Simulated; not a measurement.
# CsRe: from a guess to a relaxed structure, part 3 of 3

Where does this trial cell of CsRe go when cell and atoms are let free?

DFT PBE, scalar-relativistic, plane waves, PAW. The steps go on from the part before.

## (5) The same system, input altered

Contents of input.yaml:

```yaml
crystal:
  lattice:
    - [0.0, 4.2659818192, 4.2659818192]
    - [4.2659818192, 0.0, 4.2659818192]
    - [4.2659818192, 4.2659818192, 0.0]
  atoms:
    - { symbol: Cs, position: [0.75, 0.75, 0.75] }
    - { symbol: Re, position: [0.0, 0.0, 0.0], spin: 4.21 }
basis:
  ecutwfc: 420
kpoints:
  mp_grid: { grid: [12, 12, 12] }
hamiltonian:
  xc: pbe
scf:
  occupations: { method: gaussian, width: 0.1 }
  max_iter: 2.5
output:
  forces: true
  eigenvalues: true
  stress: true
magnetization:
  spin_polarized: true
```

Run with:

```console
$ dft run input.yaml --threads 1 --pin off --max-ram 2048MiB --backend cpu --events-out ev --progress --plain --runs-dir out
```

The program printed:

```text
Error: YAML parse error: error: line 17 column 13: invalid u64
  --> <input>:17:13
   |
15 | scf:
16 |   occupations: { method: gaussian, width: 0.1 }
17 |   max_iter: 2.5
   |             ^ invalid u64
18 | output:
19 |   forces: true
   |
```

Wall time 0.02 s (1 thread of Arm Neoverse V2, shared host); peak memory 0.021 GiB.

## (6) Why it ended so

Nothing was computed: the input was turned down at the start. The line that matters: «line 17 column 13: invalid u64»

The suspect setting: scf.max_iter is 2.5. The parser can't turn the typed value into what the key holds.

What to do: delete scf.max_iter (the default then holds).

## (7) Relaxation repeated from the relaxed cell

Contents of input.yaml:

```yaml
crystal:
  lattice:
    - [0.0, 4.2659818192, 4.2659818192]
    - [4.2659818192, 0.0, 4.2659818192]
    - [4.2659818192, 4.2659818192, 0.0]
  atoms:
    - { symbol: Cs, position: [0.75, 0.75, 0.75] }
    - { symbol: Re, position: [0.0, 0.0, 0.0], spin: 4.07 }
basis:
  ecutwfc: 420
kpoints:
  mp_grid: { grid: [12, 12, 12] }
hamiltonian:
  xc: pbe
scf:
  occupations: { method: gaussian, width: 0.1 }
output:
  forces: true
  stress: true
  eigenvalues: true
  populations: true
magnetization:
  spin_polarized: true
relax:
  adjacent_minimum: "off"
  f_tol: 0.01
  max_steps: 80
  cell: { stress_tol: 0.05 }
```

Run with:

```console
$ dft run input.yaml --threads 1 --pin off --max-ram 2048MiB --backend cpu --events-out ev --progress --plain --runs-dir out
```

The program printed (excerpt; [...] marks lines left out):

```text
Warning: RAYON_NUM_THREADS=1 ignored (pool sized by the plan → 1); use --threads N
[...]
[... 4 set-up lines as earlier in the session ...]
[...]
Crystal: 2 atoms, lattice volume = 155.270 Å³
[...]
  cell:  # Å, volume = 155.2698 Å³
    - [0.0, 4.2659818192, 4.2659818192]
    - [4.2659818192, 0.0, 4.2659818192]
    - [4.2659818192, 4.2659818192, 0.0]
  atoms:
    - { symbol: Cs, position: [0.75, 0.75, 0.75] }
    - { symbol: Re, position: [0.0, 0.0, 0.0] }
--- Löwdin populations: 2 sites ---
  site symbol       q [e]    m [muB]
     0     Cs      8.3634    -0.0602
     1     Re     15.4731     4.0979
  spilling = 0.006809 (of n_electrons = 24.000000)
```

Wall time 1.7 min (1 thread of Arm Neoverse V2, shared host); peak memory 0.66 GiB.

Step by step:

```csv
step,energy from step 1 (eV/cell),largest force component (eV/Å),pressure (GPa),volume (Å³)
1,0.0000,0.0000,-0.02,155.27
2,0.0000,0.0000,-0.02,155.27
```

Step 1 is the start. Step 2 repeats the geometry before it on a plane-wave basis chosen anew for that cell, so its energy need not be comparable with the rows above.

Lengths and angles in the start's conventional setting:

|  | before | after | change |
| --- | --- | --- | --- |
| a (Å) | 8.532 | 8.532 | 0.0 % |
| b (Å) | 8.532 | 8.532 | 0.0 % |
| c (Å) | 8.532 | 8.532 | 0.0 % |
| volume (Å³/atom) | 77.63 | 77.63 | 0.0 % |
| shortest distance (Å) | 3.694 | 3.694 | 0.0 % |
| space group (0.01 Å) | F-43m | F-43m | same |

The run keeps the 24 symmetry operations of the start, so it could not have lowered the symmetry.

Site by site:

```tsv
atom	moment in the atom's sphere (μB)	Löwdin electrons
Cs1	0.02	8.36
Re2	3.70	15.47
```

The Löwdin counts miss 0.16 of the 24 electrons, which the atomic orbitals do not span, so they are no charges.

## (8) Changing settings: mp_grid.grid [10, 10, 10], dr2_threshold 1.0e-11

Contents of input.yaml:

```yaml
crystal:
  lattice:
    - [0.0, 4.2659818192, 4.2659818192]
    - [4.2659818192, 0.0, 4.2659818192]
    - [4.2659818192, 4.2659818192, 0.0]
  atoms:
    - { symbol: Cs, position: [0.75, 0.75, 0.75] }
    - { symbol: Re, position: [0.0, 0.0, 0.0], spin: 4.07 }
basis:
  ecutwfc: 420
kpoints:
  mp_grid: { grid: [10, 10, 10] }
hamiltonian:
  xc: pbe
scf:
  occupations: { method: gaussian, width: 0.1 }
  convergence: { dr2_threshold: 1.0e-11 }
output:
  forces: true
  eigenvalues: true
  stress: true
magnetization:
  spin_polarized: true
```

Run with:

```console
$ dft run input.yaml --threads 1 --pin off --max-ram 2048MiB --backend cpu --events-out ev --progress --plain --runs-dir out
```

The program printed:

```text
Warning: RAYON_NUM_THREADS=1 ignored (pool sized by the plan → 1); use --threads N
[... 9 set-up lines as earlier in the session ...]
Crystal: 2 atoms, lattice volume = 155.270 Å³
Basis set: ecut = 420 eV, 3071 PW (Γ), exchange–correlation on 90×90×90 points (8 copies of the dense FFT grid, shifted against one another)
Bands: 19, of which v1, the nominal top of the filled ones, is band 12 counted from 1 (11 counted from 0)
[... 1 set-up line as earlier in the session ...]
Space group: F-43m (ITA 216), of the structure as read, at distance tolerance 5.4e-5 Å
Magnetic group: BNS 216.74 (UNI 1576), of the structure as read, at distance tolerance 5.4e-5 Å
k-points: 47 of 1000 (time reversal used)
[... 6 set-up lines as earlier in the session ...]
Starting moments: Σ|m| = 4.07 μB on 1 of 2 sites
[... 2 set-up lines as earlier in the session ...]
SCF iter   1: F=—  HF=-16532.256640 eV  |F-HF|=—  |Δ(HF+E_count)|=         —  Δρ=9.90e-3 (↑9.90e-3 ↓7.13e-3)  dr2=9.25e-1  dr2_m=1.65e-2  M=4.217 μB ∫|m|=4.334 μB  β_m=0.30  ethr=3.10e-3  ⟨swp⟩=6.0  Hψ=9483  notcnv=0
Mixer restart at iter 1: flushing history
preconditioner: auto → none  [metal: Δε(μ)=0.010 eV  Ē_g=7.337 eV  σ=0.100 eV  W_gap=0.05  n_scr=14 (ndim 8)  ℏωp=11.2 eV  f_vac=0.154  D(μ)=6.59/eV (n_scr^D=58)  sad-step TF]
SCF iter   2: F=—  HF=-16532.067604 eV  |F-HF|=—  |Δ(HF+E_count)|=   1.89e-1  Δρ=5.81e-3 (↑5.81e-3 ↓4.20e-3)  dr2=3.66e-1  dr2_m=6.33e-3  M=4.089 μB ∫|m|=4.265 μB  β_m=0.51  ethr=3.10e-3  ⟨swp⟩=1.5  Hψ=2746  notcnv=0  defer=22
SCF iter   3: F=—  HF=-16532.012579 eV  |F-HF|=—  |Δ(HF+E_count)|=   5.50e-2  Δρ=1.41e-3 (↑1.08e-3 ↓1.41e-3)  dr2=1.39e-2  dr2_m=4.99e-4  M=4.001 μB ∫|m|=4.196 μB  β_m=0.60  ethr=1.52e-3  ⟨swp⟩=3.0  Hψ=3303  notcnv=0  defer=62
SCF iter   4: F=—  HF=-16532.051014 eV  |F-HF|=—  |Δ(HF+E_count)|=   3.84e-2  Δρ=1.11e-3 (↑3.71e-4 ↓1.11e-3)  dr2=4.42e-3  dr2_m=4.52e-4  M=4.000 μB ∫|m|=4.173 μB  β_m=0.79  ethr=5.81e-5  ⟨swp⟩=2.6  Hψ=3295  notcnv=0  defer=64
SCF iter   5: F=—  HF=-16532.061017 eV  |F-HF|=—  |Δ(HF+E_count)|=   1.00e-2  Δρ=1.01e-3 (↑3.71e-4 ↓1.01e-3)  dr2=5.29e-4  dr2_m=5.08e-4  M=4.000 μB ∫|m|=4.152 μB  β_m=0.89  ethr=1.84e-5  ⟨swp⟩=2.5  Hψ=3028  notcnv=0  defer=76
SCF iter   6: F=—  HF=-16532.063467 eV  |F-HF|=—  |Δ(HF+E_count)|=   2.45e-3  Δρ=1.27e-3 (↑1.34e-4 ↓1.27e-3)  dr2=7.60e-4  dr2_m=6.74e-4  M=4.000 μB ∫|m|=4.139 μB  β_m=0.88  ethr=2.20e-6  ⟨swp⟩=2.0  Hψ=2960  notcnv=0  defer=77
SCF iter   7: F=-16532.074547 eV  HF=-16532.072250 eV  |F-HF|=2.30e-3  |Δ(HF+E_count)|=   8.78e-3  Δρ=1.77e-3 (↑4.34e-4 ↓1.77e-3)  dr2=1.54e-3  dr2_m=1.45e-3  M=4.000 μB ∫|m|=4.117 μB  β_m=0.30  ethr=2.20e-6  ⟨swp⟩=2.6  Hψ=3319  notcnv=0  defer=80
SCF iter   8: F=-16532.067710 eV  HF=-16532.066014 eV  |F-HF|=1.70e-3  |Δ(HF+E_count)|=   6.24e-3  Δρ=1.49e-3 (↑3.07e-4 ↓1.49e-3)  dr2=1.07e-3  dr2_m=9.91e-4  M=4.000 μB ∫|m|=4.131 μB  β_m=0.67  ethr=2.20e-6  ⟨swp⟩=2.5  Hψ=3169  notcnv=0  defer=76  recentre
SCF iter   9: F=-16532.066794 eV  HF=-16532.065138 eV  |F-HF|=1.66e-3  |Δ(HF+E_count)|=   8.76e-4  Δρ=1.55e-3 (↑2.15e-4 ↓1.55e-3)  dr2=1.16e-3  dr2_m=9.81e-4  M=4.000 μB ∫|m|=4.137 μB  β_m=0.55  ethr=2.20e-6  ⟨swp⟩=2.1  Hψ=2622  notcnv=0  defer=75  recentre
SCF iter  10: F=-16532.079902 eV  HF=-16532.079102 eV  |F-HF|=7.99e-4  |Δ(HF+E_count)|=   1.40e-2  Δρ=1.12e-3 (↑4.14e-4 ↓1.12e-3)  dr2=1.24e-3  dr2_m=5.78e-4  M=4.000 μB ∫|m|=4.102 μB  β_m=0.77  ethr=2.20e-6  ⟨swp⟩=3.0  Hψ=3919  notcnv=0  defer=80
SCF iter  11: F=-16532.079199 eV  HF=-16532.076719 eV  |F-HF|=2.48e-3  |Δ(HF+E_count)|=   2.38e-3  Δρ=2.80e-3 (↑2.82e-4 ↓2.80e-3)  dr2=5.45e-3  dr2_m=2.93e-3  M=4.000 μB ∫|m|=4.100 μB  β_m=0.86  ethr=2.20e-6  ⟨swp⟩=3.1  Hψ=4263  notcnv=0  defer=86  recentre
SCF iter  12: F=-16532.077957 eV  HF=-16532.075903 eV  |F-HF|=2.05e-3  |Δ(HF+E_count)|=   8.16e-4  Δρ=1.66e-3 (↑2.43e-4 ↓1.66e-3)  dr2=1.47e-3  dr2_m=1.06e-3  M=4.000 μB ∫|m|=4.107 μB  β_m=0.86  ethr=2.20e-6  ⟨swp⟩=3.6  Hψ=4449  notcnv=0  defer=90  recentre
SCF iter  13: F=-16532.080570 eV  HF=-16532.079677 eV  |F-HF|=8.93e-4  |Δ(HF+E_count)|=   3.77e-3  Δρ=1.06e-3 (↑2.41e-4 ↓1.06e-3)  dr2=6.25e-4  dr2_m=4.82e-4  M=4.000 μB ∫|m|=4.102 μB  β_m=0.93  ethr=2.20e-6  ⟨swp⟩=2.4  Hψ=3148  notcnv=0  defer=89
SCF iter  14: F=-16532.081288 eV  HF=-16532.081095 eV  |F-HF|=1.93e-4  |Δ(HF+E_count)|=   1.42e-3  Δρ=5.20e-4 (↑6.64e-5 ↓5.20e-4)  dr2=1.48e-4  dr2_m=1.07e-4  M=4.000 μB ∫|m|=4.102 μB  β_m=0.76  ethr=2.20e-6  ⟨swp⟩=2.0  Hψ=2886  notcnv=0  defer=90
SCF iter  15: F=-16532.081405 eV  HF=-16532.081400 eV  |F-HF|=5.12e-6  |Δ(HF+E_count)|=   3.06e-4  Δρ=1.22e-4 (↑6.02e-6 ↓1.22e-4)  dr2=1.26e-5  dr2_m=5.05e-6  M=4.000 μB ∫|m|=4.101 μB  β_m=0.71  ethr=6.18e-7  ⟨swp⟩=2.4  Hψ=3023  notcnv=0  defer=91
SCF iter  16: F=-16532.081412 eV  HF=-16532.081412 eV  |F-HF|=3.67e-7  |Δ(HF+E_count)|=   1.13e-5  Δρ=1.86e-5 (↑2.56e-6 ↓1.86e-5)  dr2=2.09e-7  dr2_m=1.49e-7  M=4.000 μB ∫|m|=4.101 μB  β_m=0.85  ethr=5.26e-8  ⟨swp⟩=2.0  Hψ=2913  notcnv=0  defer=87
SCF iter  17: F=-16532.081412 eV  HF=-16532.081412 eV  |F-HF|=3.35e-8  |Δ(HF+E_count)|=   4.95e-7  Δρ=5.38e-6 (↑8.94e-7 ↓5.38e-6)  dr2=1.87e-8  dr2_m=1.15e-8  M=4.000 μB ∫|m|=4.101 μB  β_m=0.93  ethr=8.72e-10  ⟨swp⟩=2.0  Hψ=2881  notcnv=0  defer=87
SCF iter  18: F=-16532.081412 eV  HF=-16532.081412 eV  |F-HF|=5.82e-10  |Δ(HF+E_count)|=   4.83e-8  Δρ=3.68e-7 (↑1.51e-7 ↓3.68e-7)  dr2=1.50e-10  dr2_m=7.43e-11  M=4.000 μB ∫|m|=4.101 μB  β_m=0.96  ethr=7.80e-11  ⟨swp⟩=2.1  Hψ=2900  notcnv=0  defer=87
SCF iter  19: F=-16532.081412 eV  HF=-16532.081412 eV  |F-HF|=4.37e-11  |Δ(HF+E_count)|=  7.35e-10  Δρ=2.60e-7 (↑3.08e-8 ↓2.60e-7)  dr2=4.90e-11  dr2_m=2.89e-11  M=4.000 μB ∫|m|=4.101 μB  β_m=0.94  ethr=1.00e-12  ⟨swp⟩=2.1  Hψ=2974  notcnv=0  defer=87
SCF iter  20: F=-16532.081412 eV  HF=-16532.081412 eV  |F-HF|=3.64e-12  |Δ(HF+E_count)|=  8.00e-11  Δρ=3.16e-8 (↑6.31e-9 ↓3.16e-8)  dr2=8.61e-13  dr2_m=4.76e-13  M=4.000 μB ∫|m|=4.101 μB  β_m=0.95  ethr=1.00e-12  ⟨swp⟩=2.0  Hψ=2182  notcnv=0  defer=87
SCF iter  21: F=-16532.081412 eV  HF=-16532.081412 eV  |F-HF|=7.28e-12  |Δ(HF+E_count)|=  3.64e-12  Δρ=1.95e-9 (↑1.43e-9 ↓1.95e-9)  dr2=8.65e-15  dr2_m=7.09e-16  M=4.000 μB ∫|m|=4.101 μB  ethr=1.00e-12  ⟨swp⟩=8.8  Hψ=8780  notcnv=0
SCF 1 converged in 21 iterations: F = -16532.081412 eV  dr2 = 8.65e-15
at 1 of the mixer's solves, the last at iteration 6, it left a direction of its history that read negative out of its fit and stepped the other way along it
SCF converged after 21 iterations
Magnetization: 4.0000 μB (14.0000 up, 10.0000 down)
Absolute magnetization: 4.1014 μB (∫|ρ↑−ρ↓|, with the PAW one-centre terms)
Spin contamination: 0.0490 ħ² per cell (⟨S²⟩ above its minimum at these occupations)
Per-site moments (μB) at R_I (Å): [(0.023132488522712498, 1.5239600588477737), (3.696597421413911, 1.5239600588477737)]
Free energy (F): -16532.081412 eV
Harris-Foulkes:  -16532.081412 eV  (|F-HF|=7.28e-12)
Internal energy: -16532.050760 eV  (E = F + TS)
E sigma→0 (E₀):  -16532.066086 eV
Entropy (-TS):   -0.030652 eV (-15.326 meV/atom)
Fermi energy:    3.050174 eV
--- Per-component energies (eV) ---
  E_band       = -454.981334
  E_kinetic    = 675.458103
  E_local      = -2629.969567  (includes V_loc(G=0)·N_el)
  E_nonlocal   = 89.232991
  E_hartree    = 999.518323
  E_xc         = -571.011760
  E_vxc        = -421.046273  (∫ρ·V_xc dr)
  E_paw        = -13728.647937  (= ΣΔE_a)
  E_vpaw       = -167.693155  (= ΣTr[D̂ρ^β])
  E_aug_tail   = -0.000080  (compensation charges beyond the density's cutoff)
  E_ewald      = -1366.630833
  E_smearing   = -0.030652  (= −TS)
  E_closure    = 0.000000  (closes the sum)
  Σ components = -16532.081412   (vs F -16532.081412, Δ=0.00e0)
--- Forces (eV/Å), atoms counted from 1 ---
  atom   1  Cs    -0.00000000     0.00000000    -0.00000000
  atom   2  Re     0.00000000    -0.00000000     0.00000000
  max |Σ_I F_I| component: 4.16e-17 eV/Å
--- Stress (GPa, compression-positive) ---
       -0.022252       0.000000      -0.000000
        0.000000      -0.022252      -0.000000
       -0.000000      -0.000000      -0.022252
  P = ⅓ Tr σ = -0.0223 GPa (-0.223 kbar)
--- Band table (eV; the first three rows and the last of 94) ---
  k-point 0 ↑: bands = ["-77.4128", "-39.5588", "-39.5588", "-39.5588", "-19.9455", "-6.8007", "-6.8007", "-6.8007", "-0.4980", "1.1959", "1.1959", "1.1959", "1.3202", "1.3202", "4.6214", "4.6214", "4.6214", "6.0401", "7.3885"]
  k-point 1 ↑: bands = ["-77.4128", "-39.5588", "-39.5588", "-39.5588", "-19.9453", "-6.8077", "-6.8011", "-6.8011", "-0.4441", "1.1837", "1.1860", "1.1860", "1.3295", "1.3295", "4.3754", "4.6475", "4.6475", "6.3841", "7.2998"]
  k-point 2 ↑: bands = ["-77.4128", "-39.5588", "-39.5588", "-39.5588", "-19.9448", "-6.8259", "-6.8024", "-6.8024", "-0.2985", "1.1511", "1.1691", "1.1691", "1.3445", "1.3445", "3.9769", "4.7130", "4.7130", "6.9625", "7.1703"]
  k-point 46 ↓: bands = ["-75.9137", "-37.5732", "-37.5732", "-37.5732", "-19.9344", "-6.8421", "-6.8171", "-6.8041", "1.7055", "2.9143", "3.1825", "3.1950", "3.4879", "3.6370", "4.3626", "4.8950", "5.4452", "6.4939", "7.5623"]
```

It took 45 s on 1 thread of Arm Neoverse V2, shared host; peak memory 0.54 GiB.

```tsv
run	ending	energy change	pressure (GPa)	gap (eV)	abs. moment (μB)	force (eV/Å)	cycles	time
step 7	converged	0	0.0	0.00	4.10	0.00	-	1.7 min
variant	converged	0.0 meV/atom	0.0	0.00	4.10	0.00	21	45 s
```

Changing the k-point mesh and convergence setting leaves the energy as it was (0.0 meV/atom).

## (9) What came out

This closing draws on all 3 parts. Changes of volume or cell count from the first structure of part 1.

```
                              quantity                                                                      value
symmetry at the end (tolerance 0.05 Å)                                                space group F-43m (No. 216)
                     conventional cell  a = 8.532 Å, b = 8.532 Å, c = 8.532 Å, α = 90.00°, β = 90.00°, γ = 90.00°
                                volume                                                              77.63 Å³/atom
              energy over the elements                                                              +3.39 eV/atom
                       gap on the mesh                                                               none (metal)
                          total moment                                                               4.00 μB/cell
```

The space group F-43m (No. 216) is kept, and the volume per atom shrinks by 12.9 % from the first guess. The formation energy is positive, so the separate elements lie lower. No finished test with a distortion of lower symmetry is shown, so the end may be a saddle point. Spin-orbit coupling is left out for Re. Other magnetic orders were not searched.
